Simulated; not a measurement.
**GeH₄SNClO: geometry optimisation**

Aim: relax GeH₄SNClO at this level.

Method: RKS PBE0-D4/def2-SVPD; program: unnamed code.

## 1. The system as given

SMILES `[NH2][Ge]([OH])([SH])[Cl]`, 9 atoms, charge 0, spin multiplicity 1.

Atoms are counted from 1 here; the program's logs count them from 0.

Bond lengths: N1–Ge2 1.830 Å, N1–H6 1.023 Å, N1–H7 1.023 Å, Ge2–O3 1.807 Å, Ge2–S4 2.230 Å, Ge2–Cl5 2.170 Å, O3–H8 0.975 Å, S4–H9 1.364 Å. Angles: Ge2–N1–H6 115.9°, Ge2–N1–H7 114.3°, H6–N1–H7 110.4°, N1–Ge2–O3 119.6°, N1–Ge2–S4 105.4°, N1–Ge2–Cl5 105.5°, O3–Ge2–S4 109.8°, O3–Ge2–Cl5 101.4°, S4–Ge2–Cl5 115.5°, Ge2–O3–H8 111.5°, Ge2–S4–H9 92.8°.

Coordinates:

```xyz
9

N    -0.52646    1.36916   -0.82465
Ge    0.26630   -0.15882   -0.20344
O     1.07822   -0.14909    1.41067
S    -1.33366   -1.71179   -0.23619
Cl    1.94753   -0.51901   -1.52789
H    -1.28827    1.74126   -0.25216
H     0.13090    2.11368   -1.07170
H     0.42922   -0.16820    2.13777
H    -0.61528   -2.56360    0.55049
```

## 2. Relaxation

Contents of input.yaml:

```yaml
crystal:
  periodic: [false, false, false]
  atoms:
    - { symbol: "N", position_ang: [-0.526461, 1.369159, -0.824651] }
    - { symbol: Ge, position_ang: [0.266303, -0.158823, -0.203444] }
    - { symbol: O, position_ang: [1.078216, -0.149088, 1.41067] }
    - { symbol: S, position_ang: [-1.33366, -1.711786, -0.236189] }
    - { symbol: Cl, position_ang: [1.947533, -0.51901, -1.527888] }
    - { symbol: H, position_ang: [-1.288274, 1.741264, -0.25216] }
    - { symbol: H, position_ang: [0.130898, 2.11368, -1.071697] }
    - { symbol: H, position_ang: [0.429221, -0.168199, 2.137771] }
    - { symbol: H, position_ang: [-0.615276, -2.563598, 0.550488] }
basis:
  gaussian: { orbitals: def2-SVPD }
hamiltonian:
  xc: pbe0
  dispersion: d4
output:
  forces: true
relax:
  f_tol: 0.003
  max_steps: 120
```

Run with:

```console
dft run input.yaml --threads 1 --pin off --max-ram 2560MiB --backend cpu --events-out ev --progress --plain --runs-dir out
```

Output, cut to the lines that bear on the results:

```text
Warning: RAYON_NUM_THREADS=1 ignored (pool sized by the plan → 1); use --threads N
[...]
Functional definition: PBE0
[...]
1682 factors; integrals over basis functions are off by at most 3.3e-4 eV
[...]
mean field -83446.43149941 eV, -3066.5997955806 hartree, gradient 2.3e-5 eV, S^2 0.000000; 0 other end points of the search recorded, 0 dependent functions left out
[...]
reference -83446.43154267 eV, -3066.5997971705 hartree; 42, 42 occupied and 125, 125 virtual orbitals, 1682 factors
relax step   1: F+E_penalty+E_count = -83446.65603798 eV  Δ(F+E_penalty+E_count) = +0.000e0 eV  max|allowed force component| = 7.310e-1 eV/Å  Δτ_max = 0.0000 Å  (28 SCF iters, accepted)
[...]
relax step   4: F+E_penalty+E_count = -83446.67805842 eV  Δ(F+E_penalty+E_count) = +9.009e-3 eV  max|allowed force component| = 8.060e-1 eV/Å  Δτ_max = 0.0933 Å  (30 SCF iters, rejected (line search))
[...]
relax step   7: F+E_penalty+E_count = -83446.69117963 eV  Δ(F+E_penalty+E_count) = -3.819e-4 eV  max|allowed force component| = 5.816e-2 eV/Å  Δτ_max = 0.0143 Å  (28 SCF iters, accepted)
[...]
relax step  10: F+E_penalty+E_count = -83446.69144901 eV  Δ(F+E_penalty+E_count) = -5.718e-5 eV  max|allowed force component| = 9.702e-3 eV/Å  Δτ_max = 0.0065 Å  (28 SCF iters, accepted)
[...]
relax step  12: F+E_penalty+E_count = -83446.69150536 eV  Δ(F+E_penalty+E_count) = -1.511e-5 eV  max|allowed force component| = 9.898e-3 eV/Å  Δτ_max = 0.0055 Å  (25 SCF iters, accepted)
[...]
relax step  13: F+E_penalty+E_count = -83446.69151302 eV  Δ(F+E_penalty+E_count) = -7.656e-6 eV  max|allowed force component| = 2.586e-3 eV/Å  Δτ_max = 0.0028 Å  (24 SCF iters, accepted)
1682 factors; integrals over basis functions are off by at most 3.2e-4 eV
[...]
mean field -83446.46461034 eV, -3066.6010123848 hartree, gradient 1.2e-5 eV, S^2 0.000000; 1 other end points of the search recorded, 0 dependent functions left out
[...]
reference -83446.46465332 eV, -3066.6010139644 hartree; 42, 42 occupied and 125, 125 virtual orbitals, 1682 factors
Total energy: -83446.69155600 eV, -3066.6093524841 hartree
Atom 0 at    -0.494957     1.364533    -0.778450 Å, force     0.000328     0.000850    -0.000798 eV/Å
Atom 1 at     0.271973    -0.165323    -0.206233 Å, force    -0.000264    -0.001320     0.002586 eV/Å
Atom 2 at     1.067965    -0.183338     1.384053 Å, force     0.001641    -0.000222    -0.002398 eV/Å
Atom 3 at    -1.316754    -1.696315    -0.253315 Å, force    -0.000211     0.000409    -0.000906 eV/Å
Atom 4 at     1.933434    -0.538091    -1.516846 Å, force     0.000129    -0.000109    -0.000320 eV/Å
Atom 5 at    -1.319065     1.692069    -0.289489 Å, force    -0.000099    -0.000433     0.000347 eV/Å
Atom 6 at     0.121652     2.128037    -1.028904 Å, force    -0.000349    -0.000024    -0.000037 eV/Å
Atom 7 at     0.453430    -0.109527     2.121389 Å, force    -0.001648     0.000258     0.001286 eV/Å
Atom 8 at    -0.629178    -2.538444     0.550696 Å, force     0.000473     0.000592     0.000241 eV/Å
Dipole moment:    -0.403959     0.290828     0.390844 e Å
```

Run time: 4 min. Hardware: 1 thread of Intel Xeon Platinum 8259CL at 2.50GHz (Skylake/Cascade Lake), shared host; peak memory 0.55 GiB.

Relaxation path: (the energy doesn't fall at every step)

```tsv
step	energy from step 1 (eV)	largest force component (eV/Å)
1	0.0000	0.7310
2	-0.0283	0.2655
3	-0.0310	0.0970
4	-0.0220	0.8060
5	-0.0345	0.0718
6	-0.0348	0.0940
7	-0.0351	0.0582
8	-0.0353	0.0165
9	-0.0354	0.0175
10	-0.0354	0.0097
11	-0.0355	0.0196
12	-0.0355	0.0099
13	-0.0355	0.0026
```

Bonds that changed most:

```tsv
bond	before (Å)	after (Å)	change (Å)
Ge2–O3	1.807	1.778	-0.028
N1–Ge2	1.830	1.804	-0.026
Ge2–S4	2.230	2.207	-0.023
Ge2–Cl5	2.170	2.149	-0.022
O3–H8	0.975	0.963	-0.012
S4–H9	1.364	1.352	-0.012
N1–H7	1.023	1.013	-0.011
N1–H6	1.023	1.013	-0.010
```

## 3. Outcome

| quantity | value |
| --- | --- |
| energy gained | 0.0355 eV |
| root mean square move | 0.046 Å |
| dipole moment | 3.04 D |

Bond lengths: N1–Ge2 1.804 Å, N1–H6 1.013 Å, N1–H7 1.013 Å, Ge2–O3 1.778 Å, Ge2–S4 2.207 Å, Ge2–Cl5 2.149 Å, O3–H8 0.963 Å, S4–H9 1.352 Å. Angles: Ge2–N1–H6 117.8°, Ge2–N1–H7 117.3°, H6–N1–H7 111.8°, N1–Ge2–O3 118.8°, N1–Ge2–S4 106.0°, N1–Ge2–Cl5 106.4°, O3–Ge2–S4 109.5°, O3–Ge2–Cl5 101.4°, S4–Ge2–Cl5 115.0°, Ge2–O3–H8 113.5°, Ge2–S4–H9 93.1°. No frequencies were computed here.
